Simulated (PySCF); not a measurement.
# C6H4N2 (4-cyanopyridine): levels of theory compared

Aim: a comparison of 6 runs (BHLYP/6-31G*, CAM-B3LYP/6-31G*, M06-2X/6-31G*, PBE0/6-31G*, revPBE/6-31G*, wB97X/6-31G*) of C6H4N2 (4-cyanopyridine). 

Program for the calculation: PySCF 2.14.0.

### 1 The system as given

C6H4N2: 12 atoms, total charge 0, spin state singlet. As SMILES, `N#Cc1ccncc1`. The C5–H10 distance was set to 1.947 Å, away from the relaxed value. At this shape a bond of the SMILES string is far longer than usual.

Bond lengths: N1–C2 1.145 Å, C2–C3 1.417 Å, C3–C4 1.396 Å, C4–C5 1.386 Å, C5–N6 1.322 Å, N6–C7 1.322 Å, C3–C8 1.395 Å, C7–C8 1.386 Å, C4–H9 1.079 Å, C7–H11 1.082 Å, C8–H12 1.079 Å. Some angles: N1–C2–C3 179.7°, C2–C3–C4 120.4°, C2–C3–C8 120.6°, C4–C3–C8 119.0°, C3–C4–C5 117.8°, C4–C5–N6 123.5°, C5–N6–C7 118.5°, N6–C7–C8 123.5°, C3–C8–C7 117.8°, C3–C4–H9 120.7°.

### 2 A single-point energy at BHLYP/6-31G(d) (spherical functions) (run 1)

Input file mol.xyz:

```xyz
12

N      1.805649    -1.820108     3.007584
C      1.229669    -1.492038     2.073554
C      0.519059    -1.078738     0.919534
C      0.404839     0.277002     0.608824
C     -0.300351     0.620642    -0.533216
N     -0.865811    -0.264968    -1.335286
C     -0.755671    -1.547898    -1.035886
C     -0.076151    -2.017928     0.076344
H      0.853489     1.027092     1.241444
H     -0.516590     2.485180    -1.051970
H     -1.235281    -2.230798    -1.724306
H     -0.005641    -3.073228     0.289594
```

Input file input.py:

```python
from pyscf import gto, dft

mol = gto.M(
    atom='mol.xyz',
    max_memory=1860,
    spin=0,
    basis='6-31g*',
    verbose=3,
)

myscf = dft.RKS(mol)
myscf.xc = 'bhandhlyp'
myscf.grids.level = 5
myscf.conv_tol = 1e-10
myscf.kernel()
if not myscf.converged:
    myscf = myscf.newton().run(myscf.mo_coeff, myscf.mo_occ)

energy = myscf.e_tot
print('E(%s) = %.9f' % ('BHLYP', energy))
```

Launch:

```bash
$ OMP_NUM_THREADS=1 python input.py
```

The program printed:

```text
converged SCF energy = -340.174011392905
E(BHLYP) = -340.174011393
```

Run time: 65 s. Hardware: 1 thread of Intel Xeon at 2.50GHz (Skylake/Cascade Lake), shared host; peak memory 0.68 GiB.

### 3 The energy at CAM-B3LYP/6-31G(d) (spherical functions) (run 2)

Input file calc.py:

```python
from pyscf import gto, dft

molecule = gto.M(
    atom='''
N    1.805649  -1.820108   3.007584
C    1.229669  -1.492038   2.073554
C    0.519059  -1.078738   0.919534
C    0.404839   0.277002   0.608824
C   -0.300351   0.620642  -0.533216
N   -0.865811  -0.264968  -1.335286
C   -0.755671  -1.547898  -1.035886
C   -0.076151  -2.017928   0.076344
H    0.853489   1.027092   1.241444
H   -0.516590   2.485180  -1.051970
H   -1.235281  -2.230798  -1.724306
H   -0.005641  -3.073228   0.289594
''',
    charge=0,
    max_memory=1860,
    verbose=4,
    basis='6-31g*',
)

calc0 = dft.RKS(molecule)
calc0.xc = 'cam-b3lyp'
calc0.conv_tol = 1e-10
calc0.grids.level = 5
calc0.kernel()
if not calc0.converged:
    calc0 = calc0.newton().run(calc0.mo_coeff, calc0.mo_occ)

etot = calc0.e_tot
print('Final energy', etot)
```

Launch:

```bash
$ OMP_NUM_THREADS=1 python calc.py
```

The program printed:

```text
PySCF version 2.14.0

[... 86 lines left out ...]
converged SCF energy = -340.199665315319
Final energy -340.1996653153188
```

Wall time 2.7 min (1 thread of Intel Xeon at 2.50GHz (Skylake/Cascade Lake), shared host); peak memory 0.68 GiB.

Runs 3 to 5 aren't shown in full; the table further down has their settings and results.

### 4 The energy at wB97X/6-31G(d) (spherical functions) (run 6)

Input file run.py:

```python
from pyscf import gto, dft

system = gto.M(
    atom='''
N      3.412182    -3.439506     5.683510
C      2.323738    -2.819543     3.918449
C      0.980879    -2.038519     1.737667
C      0.765035     0.523458     1.150511
C     -0.567581     1.172843    -1.007632
N     -1.636146    -0.500717    -2.523325
C     -1.428011    -2.925103    -1.957541
C     -0.143905    -3.813331     0.144269
H      1.612860     1.940923     2.345989
H     -0.976214     4.696310    -1.987935
H     -2.334343    -4.215597    -3.258466
H     -0.010660    -5.807559     0.547253
''',
    spin=0,
    verbose=3,
    charge=0,
    basis='6-31g*',
    unit='bohr',
    max_memory=1860,
)

myscf = dft.RKS(system, xc='wb97x')
myscf.grids.level = 5
myscf.conv_tol = 1e-10
myscf.kernel()
if not myscf.converged:
    myscf = myscf.newton().run(myscf.mo_coeff, myscf.mo_occ)

energy = myscf.e_tot
print(f'total energy: {energy:.8f} hartree')
```

Launch:

```bash
$ OMP_NUM_THREADS=1 python run.py
```

The program printed:

```text
converged SCF energy = -340.287636547307
total energy: -340.28763655 hartree
```

It took 2.8 min on 1 thread of Intel Xeon at 2.50GHz (Skylake/Cascade Lake), shared host; peak memory 0.68 GiB.

### 5 The series

```tsv
run	level	energy (Eh)	dipole moment (D)	HOMO energy (eV)	LUMO energy (eV)	wall time
1	BHLYP/6-31G* (spherical functions)	-340.174011	1.75	-8.88	-1.06	65 s
2	CAM-B3LYP/6-31G* (spherical functions)	-340.199665	1.71	-8.95	-0.94	2.7 min
3	M06-2X/6-31G* (spherical functions)	-340.244460	1.67	-8.82	-1.23	2.2 min
4	PBE0/6-31G* (spherical functions)	-339.988556	1.73	-7.68	-2.13	80 s
5	revPBE/6-31G* (spherical functions)	-340.314007	1.74	-6.30	-2.90	83 s
6	wB97X/6-31G* (spherical functions)	-340.287637	1.70	-9.98	-0.04	2.8 min
```

### 6 What came out

| quantity | value |
| --- | --- |
| run 6: total energy | -340.28764 Eh |
| run 6: dipole moment | 1.70 D |
| run 6: HOMO energy | -9.98 eV |
| run 6: LUMO energy | -0.04 eV |
| run 6: HOMO–LUMO gap | 9.94 eV |

The dipole moment (its size) runs from 1.67 D (M06-2X/6-31G*) to 1.75 D (BHLYP/6-31G*). The HOMO–LUMO gap runs from 3.40 eV (revPBE/6-31G*) to 9.94 eV (wB97X/6-31G*). Totals of different functionals can't be ranked against each other. In runs 1, 2, 3, 4, 5, 6 a closed-shell determinant meets a far-stretched bond, which it describes badly. All runs together took 11 min, the longest 2.8 min.
